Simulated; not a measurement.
# GdNi (CrB type): the equilibrium volume, part 4 of 4

At what volume is GdNi (CrB type) free of pressure?

DFT r²SCAN, scalar-relativistic, plane waves, PAW (the target; the first runs use scalar-relativistic PBE).

### Step 5. Volume 20.367 Å³/atom, shape and atoms relaxed

Contents of input.yaml:

```yaml
crystal:
  lattice:
    - [1.8878223135, -5.2012392261, 0.0]
    - [1.8878223135, 5.2012392261, 0.0]
    - [0.0, 0.0, 4.1483897316]
  atoms:
    - { symbol: Gd, position: [0.8608166498, 0.1391833502, 0.25], spin: 7.88 }
    - { symbol: Gd, position: [0.1391833502, 0.8608166498, 0.75], spin: 7.88 }
    - { symbol: Ni, position: [0.5682665529, 0.4317334471, 0.25], spin: -0.19 }
    - { symbol: Ni, position: [0.4317334471, 0.5682665529, 0.75], spin: -0.19 }
basis:
  ecutwfc: 500
  ecutrho_ratio: 4
kpoints:
  mp_grid: { grid: [10, 10, 8] }
hamiltonian:
  xc: r2scan
scf:
  occupations: { method: gaussian, width: 0.05 }
output:
  forces: true
  stress: true
  eigenvalues: true
  populations: true
magnetization:
  spin_polarized: true
relax:
  f_tol: 0.01
  max_steps: 40
  cell: { stress_tol: 0.1, fix: [volume] }
```

On the command line:

```sh
> dft run input.yaml --threads 4 --pin off --max-ram 7168MiB --backend cpu --events-out ev --progress --plain --runs-dir out
```

Log:

```text
Warning: where an SCF of this run starts from atoms to list the orders of its open shells, Gd (sites 0, 1, from 0) starts with 6.64 μB on its 4f shell and 0.64 μB on its 5d shell, in the place of the 7.88 μB that the deck gives it: its open shells can hold no more by Hund's first rule. To start from spheres of the given moment, type scf.initial_density.shell_occupations: []
Warning: RAYON_NUM_THREADS=4 ignored (pool sized by the plan → 4); use --threads N
Gd: projections on atomic orbitals take those of the free atom [Kr 4d10] 4f7 5s2 5p6 5d1 6s2, of charge +0.00 (hamiltonian.pseudopotentials.projection_atoms); the dataset's partial waves leave at most 2.5e-4 of an orbital's norm unspanned inside its sphere
Engine: dft, aarch64-unknown-linux-gnu
Pseudopotentials: kind: paw
Pseudopotential: Gd, paw, valence charge 18, recommended cutoff 500 eV (meta_gga), Gd.paw
Pseudopotential: Ni, paw, valence charge 18, recommended cutoff 500 eV (meta_gga), Ni.paw
Functional definition: r2SCAN
  parameter k0 = 0.174
  parameter k1 = 0.065
  parameter a1 = 4.9479
  exchange = r2scan_x(k0 = k0, k1 = k1, a1 = a1)
  correlation = r2scan_c
Crystal: 4 atoms, lattice volume = 81.466 Å³
Basis set: ecut = 500 eV, 2063 PW (Γ), exchange–correlation on 180×180×128 points (64 copies of the dense FFT grid, shifted against one another)
Bands: 53, of which v1, the nominal top of the filled ones, is band 36 counted from 1 (35 counted from 0)
Symmetry: 8 space group operations
Space group: Cmcm (ITA 63), of the structure as read, at distance tolerance 4.3e-5 Å
Magnetic group: BNS 63.457 (UNI 555), of the structure as read, at distance tolerance 4.3e-5 Å
k-points: 155 of 800
Non-local potential: Gd, projectors of the file, l = 0: 3, l = 1: 2, l = 2: 2, l = 3: 3
Non-local potential: Ni, projectors of the file, l = 0: 3, l = 1: 2, l = 2: 3, l = 3: 1
PAW form: soft (Blöchl's): semilocal exchange-correlation on the pseudo side does not see the compensation charge
PAW frozen core: Gd, regenerated for the run's functional (the file was generated under x = pbe(κ = 0.804, μ = 0.2195149727645171), c = pbe(β = 0.06672455060314922))
PAW frozen core: Ni, regenerated for the run's functional (the file was generated under x = pbe(κ = 0.804, μ = 0.2195149727645171), c = pbe(β = 0.06672455060314922))
PAW one-centre angular grid: Gd, 2702 points (default); XC on 224 Gauss nodes
PAW one-centre angular grid: Ni, 590 points (default); XC on 160 Gauss nodes
Initial density: superposition of atomic densities (chi_scale 0.1, normalization cell)
Starting moments: Σ|m| = 16.14 μB on 4 of 4 sites
Initial wavefunctions: pseudopotential atomic-orbital guess
Functional: x = r2scan, c = r2scan; τ floored in thin density (d = 2e-4 eV/Å³)
SCF iter   1: F=—  HF=-30379.369577 eV  |F-HF|=—  |Δ(HF+E_count)|=         —  Δρ=5.09e-2 (↑2.63e-2 ↓5.09e-2)  dr2=5.02e0  dr2_τ=4.12e-2  dr2_m=5.48e-1  M=14.450 μB ∫|m|=14.992 μB  β_m=1.00  ethr=3.10e-3  ⟨swp⟩=5.8  Hψ=57542  notcnv=0  defer=9
Mixer restart at iter 1: flushing history
preconditioner: auto → Kerker (q_TF=auto, 2.673 Å⁻¹)  [metal: Δε(μ)=0.004 eV  Ē_g=10.024 eV  σ=0.050 eV  W_gap=0.05  n_scr=26 (ndim 8)  ℏωp=29.7 eV  f_vac=0.000  D(μ)=2.83/eV (n_scr^D=26)]
spin=Collinear: Kerker preconditioning applied to the charge; magnetization (m = ρ↑ − ρ↓) channel mixes plain (no charge-response kernel on spin).
SCF iter   2: F=—  HF=-30381.824109 eV  |F-HF|=—  |Δ(HF+E_count)|=    2.45e0  Δρ=2.88e-2 (↑2.28e-2 ↓2.88e-2)  dr2=4.02e0  dr2_τ=6.41e-3  dr2_m=3.27e-2  M=14.559 μB ∫|m|=15.071 μB  β_m=1.00  ethr=3.10e-3  ⟨swp⟩=3.1  Hψ=31902  notcnv=0  defer=1353  κ⁻¹=1.0e0(r=1)
SCF iter   3: F=—  HF=-30384.265146 eV  |F-HF|=—  |Δ(HF+E_count)|=    2.44e0  Δρ=1.64e-2 (↑1.64e-2 ↓1.51e-2)  dr2=2.14e0  dr2_τ=5.75e-3  dr2_m=8.58e-3  M=14.704 μB ∫|m|=15.215 μB  β_m=1.00  ethr=3.10e-3  ⟨swp⟩=3.4  Hψ=32540  notcnv=0  defer=1348  κ⁻¹=1.7e-1(r=2)
SCF iter   4: F=—  HF=-30383.004416 eV  |F-HF|=—  |Δ(HF+E_count)|=    1.26e0  Δρ=1.40e-2 (↑1.02e-2 ↓1.40e-2)  dr2=2.21e-1  dr2_τ=2.09e-3  dr2_m=1.27e-2  M=14.950 μB ∫|m|=15.434 μB  β_m=1.00  ethr=2.97e-3  ⟨swp⟩=3.1  Hψ=35059  notcnv=0  defer=1370  κ⁻¹=1.4e-2(r=3)
SCF iter   5: F=—  HF=-30383.794963 eV  |F-HF|=—  |Δ(HF+E_count)|=         —  Δρ=9.59e-3 (↑9.59e-3 ↓5.65e-3)  dr2=8.08e-2  dr2_τ=7.81e-4  dr2_m=6.77e-3  M=14.953 μB ∫|m|=15.522 μB  β_m=1.00  ethr=3.07e-4  ⟨swp⟩=3.7  Hψ=37219  notcnv=0  defer=1330
Mixer restart at iter 5: flushing history
SCF iter   6: F=—  HF=-30383.981625 eV  |F-HF|=—  |Δ(HF+E_count)|=   1.87e-1  Δρ=8.41e-3 (↑8.41e-3 ↓6.77e-3)  dr2=9.05e-2  dr2_τ=6.37e-4  dr2_m=6.71e-4  M=14.959 μB ∫|m|=15.567 μB  β_m=1.00  ethr=1.12e-4  ⟨swp⟩=2.5  Hψ=30886  notcnv=0  defer=1321  κ⁻¹=1.0e0(r=1)
SCF iter   7: F=—  HF=-30384.043225 eV  |F-HF|=—  |Δ(HF+E_count)|=   6.16e-2  Δρ=7.63e-3 (↑7.63e-3 ↓6.22e-3)  dr2=7.93e-2  dr2_τ=5.20e-4  dr2_m=4.78e-4  M=14.960 μB ∫|m|=15.579 μB  β_m=1.00  ethr=1.12e-4  ⟨swp⟩=2.0  Hψ=20312  notcnv=0  defer=1321  κ⁻¹=3.0e-2(r=2)
SCF iter   8: F=—  HF=-30384.288752 eV  |F-HF|=—  |Δ(HF+E_count)|=   2.46e-1  Δρ=4.44e-3 (↑4.44e-3 ↓3.39e-3)  dr2=4.74e-2  dr2_τ=1.18e-4  dr2_m=2.34e-4  M=14.949 μB ∫|m|=15.648 μB  β_m=1.00  ethr=1.10e-4  ⟨swp⟩=2.8  Hψ=28847  notcnv=0  defer=1321  κ⁻¹=1.2e-3(r=3)
SCF iter   9: F=—  HF=-30384.295657 eV  |F-HF|=—  |Δ(HF+E_count)|=   6.91e-3  Δρ=3.72e-3 (↑3.72e-3 ↓2.79e-3)  dr2=3.41e-2  dr2_τ=9.79e-5  dr2_m=1.87e-4  M=14.945 μB ∫|m|=15.648 μB  β_m=1.00  ethr=6.59e-5  ⟨swp⟩=1.1  Hψ=18670  notcnv=0  defer=1307  κ⁻¹=7.9e-4(r=4)
SCF iter  10: F=—  HF=-30384.314890 eV  |F-HF|=—  |Δ(HF+E_count)|=   1.92e-2  Δρ=4.02e-4 (↑4.02e-4 ↓3.46e-4)  dr2=3.10e-4  dr2_τ=7.89e-6  dr2_m=1.11e-5  M=14.922 μB ∫|m|=15.641 μB  β_m=1.00  ethr=4.74e-5  ⟨swp⟩=2.0  Hψ=25128  notcnv=0  defer=1307  κ⁻¹=1.4e-4(r=5)
SCF iter  11: F=—  HF=-30384.316635 eV  |F-HF|=—  |Δ(HF+E_count)|=   1.75e-3  Δρ=7.62e-4 (↑7.62e-4 ↓6.55e-4)  dr2=1.20e-3  dr2_τ=2.89e-6  dr2_m=2.87e-6  M=14.915 μB ∫|m|=15.639 μB  β_m=1.00  ethr=4.31e-7  ⟨swp⟩=2.1  Hψ=29113  notcnv=0  defer=1307  κ⁻¹=1.4e-4(r=6)
SCF iter  12: F=—  HF=-30384.316445 eV  |F-HF|=—  |Δ(HF+E_count)|=   1.90e-4  Δρ=4.52e-4 (↑4.52e-4 ↓3.86e-4)  dr2=4.83e-4  dr2_τ=1.12e-6  dr2_m=1.18e-6  M=14.914 μB ∫|m|=15.639 μB  β_m=1.00  ethr=4.31e-7  ⟨swp⟩=2.3  Hψ=25270  notcnv=0  defer=1307  κ⁻¹=8.0e-5(r=7)
SCF iter  13: F=—  HF=-30384.316395 eV  |F-HF|=—  |Δ(HF+E_count)|=   5.04e-5  Δρ=3.22e-4 (↑3.22e-4 ↓2.43e-4)  dr2=1.71e-4  dr2_τ=2.51e-7  dr2_m=1.29e-6  M=14.915 μB ∫|m|=15.642 μB  β_m=1.00  ethr=4.31e-7  ⟨swp⟩=2.0  Hψ=21318  notcnv=0  defer=1307  κ⁻¹=2.0e-5(r=8)
SCF iter  14: F=—  HF=-30384.316398 eV  |F-HF|=—  |Δ(HF+E_count)|=   3.43e-6  Δρ=1.90e-4 (↑1.90e-4 ↓1.50e-4)  dr2=6.88e-5  dr2_τ=1.31e-7  dr2_m=3.44e-7  M=14.915 μB ∫|m|=15.643 μB  β_m=1.00  ethr=2.38e-7  ⟨swp⟩=1.0  Hψ=16430  notcnv=0  defer=1307  κ⁻¹=8.6e-6(r=8)
SCF iter  15: F=—  HF=-30384.316391 eV  |F-HF|=—  |Δ(HF+E_count)|=   6.88e-6  Δρ=1.25e-4 (↑1.25e-4 ↓8.84e-5)  dr2=2.49e-5  dr2_τ=7.46e-8  dr2_m=2.95e-7  M=14.916 μB ∫|m|=15.644 μB  β_m=1.00  ethr=9.56e-8  ⟨swp⟩=2.0  Hψ=26356  notcnv=0  defer=1307  κ⁻¹=2.1e-6(r=8)
SCF iter  16: F=—  HF=-30384.316397 eV  |F-HF|=—  |Δ(HF+E_count)|=   5.79e-6  Δρ=4.20e-5 (↑4.20e-5 ↓3.05e-5)  dr2=3.51e-6  dr2_τ=9.43e-9  dr2_m=4.13e-8  M=14.916 μB ∫|m|=15.644 μB  β_m=1.00  ethr=3.46e-8  ⟨swp⟩=2.0  Hψ=21211  notcnv=0  defer=1307  κ⁻¹=1.3e-6(r=8)
SCF iter  17: F=—  HF=-30384.316396 eV  |F-HF|=—  |Δ(HF+E_count)|=   7.59e-7  Δρ=4.17e-5 (↑4.17e-5 ↓3.44e-5)  dr2=3.42e-6  dr2_τ=3.53e-9  dr2_m=1.24e-8  M=14.916 μB ∫|m|=15.644 μB  β_m=1.00  ethr=4.88e-9  ⟨swp⟩=2.0  Hψ=23729  notcnv=0  defer=1307  κ⁻¹=8.2e-7(r=8)
SCF iter  18: F=—  HF=-30384.316398 eV  |F-HF|=—  |Δ(HF+E_count)|=   1.12e-6  Δρ=8.56e-6 (↑8.56e-6 ↓7.26e-6)  dr2=1.06e-7  dr2_τ=4.74e-10  dr2_m=9.14e-10  M=14.916 μB ∫|m|=15.644 μB  β_m=1.00  ethr=4.75e-9  ⟨swp⟩=2.0  Hψ=20963  notcnv=0  defer=1307  κ⁻¹=4.9e-6(r=8)
SCF iter  19: F=—  HF=-30384.316398 eV  |F-HF|=—  |Δ(HF+E_count)|=   7.89e-8  Δρ=1.30e-5 (↑1.30e-5 ↓9.68e-6)  dr2=2.86e-7  dr2_τ=5.51e-10  dr2_m=2.41e-9  M=14.916 μB ∫|m|=15.644 μB  β_m=1.00  ethr=1.47e-10  ⟨swp⟩=1.1  Hψ=16729  notcnv=0  defer=1307  κ⁻¹=1.2e-6(r=8)
SCF iter  20: F=—  HF=-30384.316398 eV  |F-HF|=—  |Δ(HF+E_count)|=   4.06e-7  Δρ=1.36e-6 (↑1.02e-6 ↓1.36e-6)  dr2=3.02e-9  dr2_τ=3.86e-11  dr2_m=2.68e-10  M=14.916 μB ∫|m|=15.644 μB  β_m=1.00  ethr=1.47e-10  ⟨swp⟩=2.0  Hψ=27311  notcnv=0  defer=1307  κ⁻¹=4.3e-7(r=8)
SCF iter  21: F=-30384.316398 eV  HF=-30384.316398 eV  |F-HF|=5.00e-9  |Δ(HF+E_count)|=   2.11e-8  Δρ=1.77e-6 (↑1.77e-6 ↓1.10e-6)  dr2=5.72e-9  dr2_τ=1.95e-11  dr2_m=1.26e-10  M=14.916 μB ∫|m|=15.644 μB  ethr=4.20e-12  ⟨swp⟩=10.4  Hψ=67621  notcnv=0
SCF 1 converged in 21 iterations: F = -30384.316398 eV  dr2 = 5.72e-9
relax step   1: F+E_penalty+E_count = -30384.31639811 eV  Δ(F+E_penalty+E_count) = +0.000e0 eV  max|allowed force component| = 1.951e-2 eV/Å  Δτ_max = 0.0000 Å  P = +0.056 GPa  Ω = 81.466 Å³  fix = [volume]  reactions: volume +0.056 GPa  (21 SCF iters, dr2 threshold 1.00e-7 eV, accepted)
[... 20 lines left out ...]
relax step   2: F+E_penalty+E_count = -30384.31653727 eV  Δ(F+E_penalty+E_count) = -1.392e-4 eV  max|allowed force component| = 1.941e-2 eV/Å  Δτ_max = 0.0044 Å  P = -0.009 GPa  Ω = 81.466 Å³  energy of the carried Pulay correction = +1.800e-17 eV  fix = [volume]  reactions: volume -0.009 GPa  (13 SCF iters, dr2 threshold 2.93e-8 eV, accepted)
[... 14 lines left out ...]
relax step   3: F+E_penalty+E_count = -30384.31668614 eV  Δ(F+E_penalty+E_count) = -1.489e-4 eV  max|allowed force component| = 8.277e-3 eV/Å  Δτ_max = 0.0027 Å  P = -0.023 GPa  Ω = 81.466 Å³  energy of the carried Pulay correction = +1.800e-17 eV  fix = [volume]  reactions: volume -0.023 GPa  (10 SCF iters, dr2 threshold 2.73e-8 eV, accepted)
[... 17 lines left out ...]
relax step   4: F+E_penalty+E_count = -30384.31668936 eV  Δ(F+E_penalty+E_count) = -3.213e-6 eV  max|allowed force component| = 8.247e-3 eV/Å  Δτ_max = 0.0000 Å  P = -0.023 GPa  Ω = 81.466 Å³  fix = [volume]  reactions: volume -0.023 GPa  stress off target by 6.68e-2 GPa on what of the cell is left free  SCF on the basis re-selected at this cell (its energy is not comparable with the rows above)  (12 SCF iters)
basis re-selected at this cell: Δ(F+E_penalty+E_count) = -3.213e-6 eV, ΔP = -0.000 GPa vs the last step (what re-selecting the basis moved, of the pressure what is left beyond the Pulay correction that the steps carried, after the strain that the cell walked since its last selection, with what the two solves' SCF thresholds leave and, on support functions, any second-order correction that the steps lacked; it is no measure of the basis error at this ecutwfc). This SCF's stress stands 6.68e-2 GPa from its target on what of the cell is left free (relax.cell.stress_tol is 1.00e-1 GPa) and its largest allowed force component is 8.25e-3 eV/Å (relax.f_tol is 1.00e-2 eV/Å): within both
SCF converged after 12 iterations
Stability not checked: this state was not tested for a lower state beside it, because the mixer in use, unlike msr1, does not test its closes by its own steps (another_mixer; see scf.mixing.algorithm and scf.lower_state_search)
Magnetization: 14.9124 μB (43.4562 up, 28.5438 down)
Absolute magnetization: 15.6461 μB (∫|ρ↑−ρ↓|, with the PAW one-centre terms)
Spin contamination: 0.1496 ħ² per cell (⟨S²⟩ above its minimum at these occupations)
Per-site moments (μB) at R_I (Å): [(7.162544348952628, 1.1836489478716385), (7.1625443489526255, 1.1836489478716385), (-0.16474612936075705, 1.0391006410628445), (-0.16474612936075647, 1.0391006410628445)]
Free energy (F): -30384.316689 eV
Harris-Foulkes:  -30384.316689 eV  (|F-HF|=9.82e-11)
Internal energy: -30384.312793 eV  (E = F + TS)
E sigma→0 (E₀):  -30384.314741 eV
Entropy (-TS):   -0.003896 eV (-0.974 meV/atom)
Fermi energy:    14.857254 eV
--- Per-component energies (eV) ---
  E_band       = -713.216680
  E_kinetic    = 1378.819469
  E_local      = -12541.539202  (includes V_loc(G=0)·N_el)
  E_nonlocal   = 1853.553376
  E_hartree    = 5336.229854
  E_xc         = -609.443240
  E_vxc        = -801.682009  (∫ρ·V_xc dr)
  E_paw        = -16230.358949  (= ΣΔE_a)
  E_vpaw       = -1323.417047  (= ΣTr[D̂ρ^β])
  E_aug_tail   = 0.000463  (compensation charges beyond the density's cutoff)
  E_vtau       = 48.587329  (kinetic-family band-sum trace: ∫τ·v_τ [+ j·A + Jᵃ·Aᵃ] dr)
  E_ewald      = -9571.653079
  E_core_change = 0.078513  (= ΣΔE_core)
  E_smearing   = -0.003896  (= −TS)
  E_closure    = 0.000000  (closes the sum)
  Σ components = -30384.316689   (vs F -30384.316689, Δ=0.00e0)
--- Forces (eV/Å), atoms counted from 1 ---
  atom   1  Gd     0.00000000    -0.00824735     0.00000000
  atom   2  Gd     0.00000000     0.00824735     0.00000000
  atom   3  Ni     0.00000000    -0.00048001     0.00000000
  atom   4  Ni     0.00000000     0.00048001     0.00000000
  max |Σ_I F_I| component: 1.08e-19 eV/Å
--- Stress (GPa, compression-positive) ---
       -0.028325       0.000000       0.000000
        0.000000      -0.084959       0.000000
        0.000000       0.000000       0.043566
  P = ⅓ Tr σ = -0.0232 GPa (-0.232 kbar)
--- Band table (eV; the first three rows and the last of 310) ---
  k-point 0 ↑: bands = ["-91.5605", "-91.5503", "-50.5222", "-50.4958", "-50.4911", "-50.4805", "-50.4682", "-50.4520", "-31.8727", "-31.8057", "-8.9221", "-8.7290", "-8.5393", "-8.4433", "-8.4308", "-8.4076", "7.9311", "9.6521", "9.6656", "9.6774", "9.6788", "9.6821", "9.6941", "9.7084", "9.7109", "9.7237", "9.7365", "9.7437", "9.7468", "9.7517", "9.7632", "11.2446", "11.7243", "12.1119", "12.3168", "12.4796", "13.0003", "13.4293", "13.4340", "13.5079", "13.5877", "13.8667", "15.6207", "15.6820", "15.8306", "16.7529", "16.8011", "17.1639", "18.0937", "18.4923", "19.2378", "19.7346", "20.2268"]
[... 3 lines left out ...]
--- Relaxed structure (3 steps of the walk, 3 accepted, 1 SCFs on fresh bases) ---
  F+E_penalty+E_count = -30384.31668936 eV   max|allowed force component| = 8.247e-3 eV/Å   (the final SCF, on the basis selected at the relaxed cell)
  cell:  # Å, volume = 81.4662 Å³
    - [1.8898668447123386, -5.1871230853342745, 0.0]
    - [1.8898668447123386, 5.1871230853342745, 0.0]
    - [0.0, 0.0, 4.155178980561385]
  atoms:
    - { symbol: Gd, position: [0.8605235445710144, 0.13947645542898562, 0.24999999999999997] }
    - { symbol: Gd, position: [0.13947645542898562, 0.8605235445710144, 0.75] }
    - { symbol: Ni, position: [0.5686546291912615, 0.4313453708087384, 0.24999999999999997] }
    - { symbol: Ni, position: [0.4313453708087384, 0.5686546291912615, 0.75] }
--- Löwdin populations: 4 sites ---
  site symbol       q [e]    m [muB]
     0     Gd     18.0219     7.5971
     1     Gd     18.0219     7.5971
     2     Ni     17.7919    -0.1870
     3     Ni     17.7919    -0.1870
  spilling = 0.005173 (of n_electrons = 72.000000)
```

Wall time 4.6 min (4 threads of Arm Neoverse V2, shared host); peak memory 1.6 GiB.

How the relaxation went:

```
step  energy from step 1 (meV/atom)  largest force component (eV/Å)  pressure (GPa)  volume (Å³/atom)
   1                            0.0                           0.020            0.06            20.367
   2                            0.0                           0.019           -0.01            20.367
   3                           -0.1                           0.008           -0.02            20.367
   4                           -0.1                           0.008           -0.02            20.367
```

Step 1 is the start. Step 4 repeats the geometry before it on a plane-wave basis chosen anew for the final cell, which leaves the energy as it was. The run keeps the 8 symmetry operations that it found, so it can't reach a distortion that breaks them.

In short: volume 20.367 Å³/atom, pressure -0.02 GPa, no gap, spin moments in the atoms' spheres Gd 7.16; Ni -0.16 μB.

### Step 6. The volume search in one table

```
step   level     mesh       relaxed  volume (Å³/atom)  pressure (GPa)
   2     PBE    6×6×6           all            20.718            0.02
   3  r²SCAN  10×10×8  shape, atoms            20.718           -1.26
   4  r²SCAN  10×10×8  shape, atoms            20.544           -0.65
   5  r²SCAN  10×10×8  shape, atoms            20.367           -0.02
```

The cell before and after:

| cell as typed | before | after | change |
| --- | --- | --- | --- |
| a (Å) | 5.650 | 5.521 | -2.3 % |
| b (Å) | 5.650 | 5.521 | -2.3 % |
| c (Å) | 3.941 | 4.155 | +5.4 % |
| γ (°) | 138.54 | 139.96 | +1.42° |
| volume (Å³/atom) | 20.821 | 20.367 | -2.2 % |
| shortest distance (Å) | 2.390 | 2.519 | +5.4 % |
| space group | Cmcm | Cmcm | same |

### Step 7. Results

The summary covers parts 1 to 4. Changes of volume or cell count from the first structure of part 1.

| quantity | value |
| --- | --- |
| volume | 20.367 Å³/atom |
| pressure | -0.02 GPa |
| conventional cell | a = 3.780 Å, b = 10.374 Å, c = 4.155 Å, α = 90.00°, β = 90.00°, γ = 90.00° |
| gap on the mesh | none (metal) |
| spin moments in spheres | Gd 7.16; Ni -0.16 μB |

**Reading.** From the first run shown, the volume went from 20.82 to 20.37 Å³/atom (-2.2 %) in 4 runs, where the pressure is zero within 0.02 GPa. r²SCAN puts the volume about 2 % below the PBE estimate, which also had a coarser mesh. No U acts on the 4f shell, so its levels can lie too near the Fermi level. Spin–orbit coupling is left out, though the cell holds Gd; it splits the 4f levels.
